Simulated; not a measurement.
# H8OSiSn (built from SMILES O.[SiH3][SnH3]): a barrier at many levels of theory

Aim: the barrier and energy of one elementary step (Sn1–O7 formed, Si2–H6 formed, Sn1–Si2 broken, H6–O7 broken) from LDA up to coupled cluster, on fixed structures, to see where each rung fails.

The runs use an electronic-structure code, Gaussian basis; single points in def2-TZVPP on PBE0-D4/def2-TZVP structures.

Levels: SPW92, PBE-D4, BLYP-D4, r2SCAN-D4, B97M-V, PBE0-D4, B3LYP-D4, r2SCAN0-D4, BHLYP-D4, CAM-B3LYP-D4, wB97X-V, wB97M-V, B2PLYP, PBE-QIDH, RPA on PBE, Hartree-Fock, MP2, CCSD, CCSD(T). The reference is CCSD(T) at the basis limit, from triple and quadruple zeta. Zero-point energies come from PBE0-D4 vibrations.

Correlated methods freeze the cores. Filled d shells of the heavier atoms are correlated. Core potentials replace the inner electrons past krypton, and spin-orbit coupling is left out. B3LYP uses VWN-RPA correlation. B2PLYP carries no dispersion term here.

80 further runs of the same task are left out: 80 set aside as unsound or not needed.

### 1 The three structures

Charge 0, multiplicity 1. The folders r, ts and p hold the start, the saddle and the end; their coordinates stand in the first inputs.

| pair | r (Å) | ts (Å) | p (Å) |
| --- | --- | --- | --- |
| Sn1–O7 | 3.202 | 2.138 | 1.970 |
| Si2–H6 | 3.468 | 1.958 | 1.485 |
| Sn1–Si2 | 2.559 | 3.180 | 4.144 |
| H6–O7 | 0.960 | 1.144 | 3.106 |

### 2 SPW92/def2-TZVPP

Contents of r/in.yaml:

```yaml
crystal:
  periodic: [false, false, false]
  atoms:
    - {symbol: Sn, position_ang: [-1.317098, -0.856229, -0.269304]}
    - {symbol: Si, position_ang: [-0.293882, 1.454947, 0.129110]}
    - {symbol: H, position_ang: [-1.019435, -1.898232, 1.048163]}
    - {symbol: H, position_ang: [-3.019910, -0.738349, -0.445798]}
    - {symbol: H, position_ang: [-0.710813, -1.563022, -1.698157]}
    - {symbol: H, position_ang: [2.482013, -0.524765, -0.506619]}
    - {symbol: O, position_ang: [1.861114, -0.903002, 0.120628]}
    - {symbol: H, position_ang: [0.387387, 1.507769, 1.450844]}
    - {symbol: H, position_ang: [0.701864, 1.780201, -0.927577]}
    - {symbol: H, position_ang: [-1.332546, 2.522445, 0.113861]}
    - {symbol: H, position_ang: [2.261408, -0.781763, 0.984948]}
basis:
  gaussian: {orbitals: def2-TZVPP}
hamiltonian: {xc: lda}
```

Contents of ts/in.yaml:

```yaml
crystal:
  periodic: [false, false, false]
  atoms:
    - {symbol: Sn, position_ang: [-0.742852, -1.332109, -0.222636]}
    - {symbol: Si, position_ang: [0.140672, 1.714536, 0.004943]}
    - {symbol: H, position_ang: [-0.611683, -3.017855, 0.057959]}
    - {symbol: H, position_ang: [-1.776251, -0.659700, 0.947774]}
    - {symbol: H, position_ang: [-1.080081, -1.009774, -1.849761]}
    - {symbol: H, position_ang: [1.123192, 0.025115, 0.124228]}
    - {symbol: O, position_ang: [1.362244, -1.092236, 0.067542]}
    - {symbol: H, position_ang: [-0.126922, 2.257407, 1.375739]}
    - {symbol: H, position_ang: [1.101085, 2.665444, -0.639429]}
    - {symbol: H, position_ang: [-1.150110, 1.906633, -0.736982]}
    - {symbol: H, position_ang: [1.760805, -1.457460, 0.870723]}
basis:
  gaussian: {orbitals: def2-TZVPP}
hamiltonian: {xc: lda}
```

Contents of p/in.yaml:

```yaml
crystal:
  periodic: [false, false, false]
  atoms:
    - {symbol: Sn, position_ang: [-0.587798, -1.812432, -0.172012]}
    - {symbol: Si, position_ang: [0.165295, 2.259393, -0.019226]}
    - {symbol: H, position_ang: [-1.278822, -3.347341, 0.125237]}
    - {symbol: H, position_ang: [-1.176972, -0.657751, 0.943989]}
    - {symbol: H, position_ang: [-0.760406, -1.309722, -1.784453]}
    - {symbol: H, position_ang: [1.122260, 1.131941, -0.154131]}
    - {symbol: O, position_ang: [1.363916, -1.957497, 0.049256]}
    - {symbol: H, position_ang: [-0.231719, 2.408086, 1.404042]}
    - {symbol: H, position_ang: [0.800269, 3.516433, -0.490483]}
    - {symbol: H, position_ang: [-1.042885, 1.981238, -0.838046]}
    - {symbol: H, position_ang: [1.626961, -2.212348, 0.935928]}
basis:
  gaussian: {orbitals: def2-TZVPP}
hamiltonian: {xc: lda}
```

The same command starts each run, in its folder.

Command:

```sh
$ dft run in.yaml --threads 4 --pin off --events-out ev --progress --plain --max-ram 9574MiB
```

After this run come: PBE-D4/def2-TZVPP; BLYP-D4/def2-TZVPP; r2SCAN-D4/def2-TZVPP; B97M-V/def2-TZVPP; PBE0-D4/def2-TZVPP; B3LYP-D4/def2-TZVPP; r2SCAN0-D4/def2-TZVPP; BHLYP-D4/def2-TZVPP; CAM-B3LYP-D4/def2-TZVPP; wB97X-V/def2-TZVPP; wB97M-V/def2-TZVPP; B2PLYP/def2-TZVPP; PBE-QIDH/def2-TZVPP; RPA on PBE/def2-TZVPP; CCSD(T)/def2-TZVPP; MP2/def2-QZVPP; SPW92/def2-SVP; PBE-D4/def2-SVP; PBE0-D4/def2-SVP; wB97M-V/def2-SVP; CCSD(T)/def2-SVP; Vibrations of the start structure; Vibrations of the end structure.

Before running it: what results should come out? Wanted: barrier, CCSD(T)/CBS; reverse barrier, CCSD(T)/CBS; step energy, CCSD(T)/CBS; barrier with zero-point energy; step energy with zero-point energy; imaginary mode at the saddle; largest T1 diagnostic.

As calculated:

```
                          quantity          value
              barrier, CCSD(T)/CBS  45.7 kcal/mol
      reverse barrier, CCSD(T)/CBS  40.5 kcal/mol
          step energy, CCSD(T)/CBS  +5.2 kcal/mol
    barrier with zero-point energy  42.7 kcal/mol
step energy with zero-point energy  +3.4 kcal/mol
      imaginary mode at the saddle      890i cm⁻¹
             largest T1 diagnostic          0.015
```

**Reading.** wB97X-V is the best functional here (+0.4 kcal/mol from CCSD(T)/CBS); SPW92 is the worst (-13.3 kcal/mol). By rung, the mean size of the error is: LDA 13.3, GGA 7.5, meta-GGA 4.3, hybrid 2.4, range-separated hybrid 0.6, double hybrid 0.6 kcal/mol. PBE-D4 gives a barrier 8.4 kcal/mol too low, outside chemical accuracy (1 kcal/mol). Every functional without exact exchange puts the barrier too low, the usual mark of self-interaction error, which favours the spread-out density of a saddle. The barrier rises with the share of exact exchange, from BLYP-D4 through B3LYP-D4 to BHLYP-D4 (-6.6, -2.4, +3.1 kcal/mol). Hartree-Fock, with no correlation, is off by +13.1 kcal/mol. Zero-point motion lowers the barrier by 3.0 kcal/mol.

Run times: 151 of the runs behind this (inputs of 3 to 11 atoms) took 0.15 s to 2.3 min of wall time each (median 2.1 s), on 4 threads of Arm Neoverse V1. For example: PBE-D4/def2-SVP (3 runs, 11 atoms), 0.7 to 0.75 s each; B3LYP-D4/def2-TZVPP (7 runs, 3 to 11 atoms), 0.2 to 2.3 s each; r2SCAN-D4/def2-TZVPP (7 runs, 3 to 11 atoms), 0.45 to 3.4 s each; wB97X-V/def2-TZVPP (7 runs, 3 to 11 atoms), 0.4 to 7 s each; wB97M-V/def2-SVP (3 runs, 11 atoms), 4.3 to 5.5 s each; PBE0-D4/def2-TZVP (2 runs, 11 atoms), 72 s to 2.2 min each. Each time covers all that its run computed. The hosts were shared, and the program was a development build.
